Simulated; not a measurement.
# HfHS2: the cost of one run

Computed with an electronic-structure code (DFT PBE+D3(BJ), scalar-relativistic, plane waves, PAW, unless a step's input says otherwise).

4 further runs of the same task are left out: 4 set aside as unsound or not needed.

### Step 1. The starting structure

It takes space group P-3m1 (No. 164, trigonal). The conventional cell has a = 3.618 Å, b = 3.618 Å, c = 32.000 Å, α = 90.00°, β = 90.00°, γ = 120.00°. Hf (site symmetry -3m) has 6 S at 2.55 Å as nearest neighbours. S (site symmetry 3m) has 3 Hf at 2.55 Å as nearest neighbours.

As a file:

```xyz
3
Lattice="3.6184 0.0000 0.0000 -1.8092 3.1337 0.0000 0.0000 0.0000 32.0000" Properties=species:S:1:pos:R:3 pbc="T T T"
Hf    0.0000    0.0000   16.0000
S     0.0000    2.0891   17.4555
S     1.8092    1.0446   14.5445
```

This sheet was relaxed beforehand with the same method; its gap on the mesh is 1.23 eV.

### Step 4. The grid

Atoms count from 1 in the order of the input.

H is moved over the surface cell; relaxed at each place: the height of the adsorbate's atoms; substrate rigid; the origin of the map has the adsorbate above S2.

First coordinate, position of H4 along the first surface vector, from above S2: 6 values from 0.000 to 0.833, periodic. Second coordinate, position of H4 along the second surface vector, from above S2: 6 values from 0.000 to 0.833, periodic.

Relaxed at each point: the height of the adsorbate's atoms; substrate rigid. Points are written as (first, second).

The two vectors of the plane (Å): (3.618, 0.000, 0.000); (-1.809, 3.134, 0.000).

(The set-up runs are not shown.)

### Step 5. Point (0/6, 0/6) of the map's two axes

Input file input.yaml:

```yaml
crystal:
  lattice:
    - [3.6184387089, 0.0, 0.0]
    - [-1.8092193545, 3.1336598439, 0.0]
    - [0.0, 0.0, 18.4110907888]
  atoms:
    - { symbol: Hf, position: [0.0, 0.0, 0.2963184233] }
    - { symbol: S, position: [0.3333333333, 0.6666666667, 0.3753764982] }
    - { symbol: S, position: [0.6666666667, 0.3333333333, 0.2172603484] }
    - { symbol: H, position: [0.3333333333, 0.6666666667, 0.4492450167], spin: 1.0 }
basis:
  ecutwfc: 420
kpoints:
  mp_grid: { grid: [9, 9, 1] }
hamiltonian:
  xc: pbe
  pseudopotentials: { kind: paw, paw: { folder: soft_1 } }
  dispersion: d3bj
scf:
  occupations: { method: gaussian, width: 0.05 }
output:
  forces: true
  eigenvalues: true
  populations: true
magnetization:
  spin_polarized: true
relax:
  adjacent_minimum: "off"
  f_tol: 0.025
  max_steps: 16
  constraints: [{ sites: [0, 1, 2] }, { sites: [3], fix: xy }]
efield:
  axis: 3
  dipole_correction: true
  ramp_width: 0.04
```

The run is started by

```
> dft run input.yaml --threads 1 --pin off --max-ram 3072MiB --backend cpu --events-out ev --progress --plain --runs-dir out
```

**Question.** How long does this run take on 1 thread of Intel Xeon Platinum 8259CL at 2.50GHz (Skylake/Cascade Lake), shared host, and how much memory does it need?

About 1.9 min, with a peak of 0.51 GiB.
